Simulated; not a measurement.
What each level of theory costs: C6H5Cl, SMILES Clc1ccccc1, on Neoverse N1 cores, threads left to the program

Program: an electronic-structure code. No other job shared the machine, and each run was timed once from launch to exit. Hardware: an Arm Neoverse N1 node (56 of its 64 cores, memory capped at 64 GiB); a node with eight NVIDIA H100 80GB cards and 96 AMD EPYC 7R13 cores; a node with four NVIDIA GB300 Max-Q cards and 144 Grace (Neoverse V2) cores; a node with four NVIDIA GB200 cards and 144 Grace (Neoverse V2) cores. Times and memory are rounded to two significant figures, and ratios are formed from the unrounded values. A row is a single run, so small differences between rows aren't established. System services beside the runs took up to 4 cores (rounded up). Runs with a thread on every core shared the cores with them. Precision is the program's default, which works at lower precision where that pays. Card memory is the largest of readings taken every 0.4 s, so short peaks can be missed, and it isn't given for runs under about 3 s. It shows what a run took, which needn't be the least that it can run in: the program holds more work at once where threads and free memory allow. The program fits or factors the two-electron integrals of a Gaussian basis by default.

The first rung is HF.

Commands are shown without the flags for output files and display.

```
atoms           : 12
electrons       : 58
basis           : cc-pvtz
basis functions : 284
```

The input file:

```yaml
crystal:
  periodic: [false, false, false]
  atoms:
    - { symbol: Cl, position_ang: [3.0500, 0.2200, 0.0000] }
    - { symbol: C, position_ang: [1.3400, 0.1000, 0.0000] }
    - { symbol: C, position_ang: [0.5600, 1.2500, 0.0100] }
    - { symbol: C, position_ang: [-0.8400, 1.1500, 0.0100] }
    - { symbol: C, position_ang: [-1.4400, -0.1100, 0.0000] }
    - { symbol: C, position_ang: [-0.6600, -1.2600, -0.0100] }
    - { symbol: C, position_ang: [0.7300, -1.1600, -0.0100] }
    - { symbol: H, position_ang: [1.0300, 2.2300, 0.0200] }
    - { symbol: H, position_ang: [-1.4500, 2.0500, 0.0200] }
    - { symbol: H, position_ang: [-2.5300, -0.1800, 0.0000] }
    - { symbol: H, position_ang: [-1.1300, -2.2400, -0.0200] }
    - { symbol: H, position_ang: [1.3400, -2.0600, -0.0200] }
basis:
  gaussian: { orbitals: cc-pvtz }
hamiltonian: { xc: hf }
```

Command for every rung:

```bash
taskset -c 8-63 dft run input.yaml --backend cpu --max-ram 64GiB
```

Lines that stand in the other rungs' inputs in place of, or beside, those above:

```yaml
# PBE
hamiltonian: { xc: pbe }
# r2SCAN
hamiltonian: { xc: r2scan }
# PBE0
hamiltonian: { xc: pbe0 }
# wB97M-V
hamiltonian: { xc: { name: wB97M-V } }
# MP2
correlation: { method: mp2 }
# (no hamiltonian line)
# RPA on PBE0
hamiltonian: { xc: pbe0 }
correlation: { method: rpa }
# CCSD(T)
correlation: { method: ccsd_t }
# (no hamiltonian line)
```

| level | wall time | stage clocks | of them integrals and mean field | outside them | SCF iterations | threads | host memory (GiB) | from the log |
| --- | --- | --- | --- | --- | --- | --- | --- | --- |
| HF | 0.86 s | 0.78 s |  | 0.079 s | 13 | 56 | 0.77 |  |
| PBE | 1.1 s | 0.96 s |  | 0.10 s | 21 | 56 | 0.61 |  |
| PBE0 | 1.3 s | 1.2 s |  | 0.10 s | 19 | 56 | 0.93 |  |
| MP2 | 1.9 s | 1.8 s | 1.7 s | 0.090 s | 21 | 56 | 0.90 | restricted state unstable |
| RPA on PBE0 | 2.6 s | 2.5 s | 1.9 s | 0.12 s | 21 | 56 | 1.1 |  |
| wB97M-V | 3.0 s | 2.8 s |  | 0.15 s | 19 | 56 | 1.3 |  |
| CCSD(T) | 46 s | 45 s | 2.0 s | 1.0 s | 29 | 56 | 9.0 | restricted state unstable |

The stage clocks are the program's own, summed: integrals and mean field (with any wait for a card to open) and correlated steps. Outside them lie the rest of start-up, exit and work without a clock of its own.

SCF iterations count the mean-field evaluations that the program logged over all starts and steps, those after a first convergence included. Functionals ending in -V hold the non-local VV10 term, a sum over pairs of grid points whose cost follows the grid and not the basis. Correlated methods freeze the cores.

«restricted state unstable»: the stability test found that unrestricted orbitals would lower the mean field; the run kept the restricted one. A row without this remark may not have been tested.

The correlated rungs form their own integrals and mean field, which can cost more than the first rung's, so the added time isn't the cost of correlation alone.

Of the 46 s of CCSD(T), the CCSD cycles take 10 s and (T) 30 s.

The first rung takes only 0.86 s, 0.78 s of it on the stage clocks, in a single run. That is too short to divide by, since fixed costs and noise weigh heavily on it, so no ratios to it are given. The cost of one level against another in a larger system can differ much from what these times suggest.

The same inputs on other machines (1 × H100: dft run input.yaml --backend cuda --devices 1; 1 × GB300: dft run input.yaml --backend cuda --devices 1; 1 × GB200: dft run input.yaml --backend cuda --devices 1). Wall time, with the stage clocks in brackets, then large parts of it, card memory and remarks from the log (those on the input that the first machine's log also gives are left out):

| level | 1 × H100 | 1 × GB300 | 1 × GB200 |
| --- | --- | --- | --- |
| CCSD(T) | 3.3 s (2.1 s; mean field 1.1 s; (T) 0.52 s; 21 GiB; restricted state unstable) | 4.3 s (3.5 s; mean field 2.6 s; 22 GiB; restricted state unstable) |  |
| HF | 1.7 s (0.65 s) | 2.2 s (1.5 s) | 1.7 s (1.1 s) |
| MP2 | 2.0 s (0.90 s; mean field 0.88 s; restricted state unstable) | 3.2 s (2.5 s; mean field 2.5 s; 2.8 GiB; restricted state unstable) |  |
| PBE | 1.8 s (0.84 s) | 2.5 s (1.9 s) | 2.5 s (1.9 s) |
| PBE0 | 2.0 s (0.83 s) | 3.0 s (2.4 s; 2.9 GiB) | 2.2 s (1.5 s) |
| RPA on PBE0 | 2.6 s (1.4 s; mean field 1.2 s) | 3.7 s (2.9 s; mean field 2.8 s; 3.5 GiB) |  |
| r2SCAN | 2.1 s (0.97 s) | 3.8 s (3.1 s; 2.9 GiB) | 3.2 s (2.0 s; 2.9 GiB) |
| wB97M-V | 2.4 s (1.4 s) | 5.5 s (4.8 s; 3.1 GiB) |  |

On some of these machines the first rung is short, so ratios to it would be rough, and on cards its stage clocks hold the wait for the card to open.

How long does r2SCAN take on Neoverse N1 cores, threads left to the program?

2.0 s, against 0.86 s for the first rung, in 22 SCF iterations against 13; peak host memory 0.75 GiB.
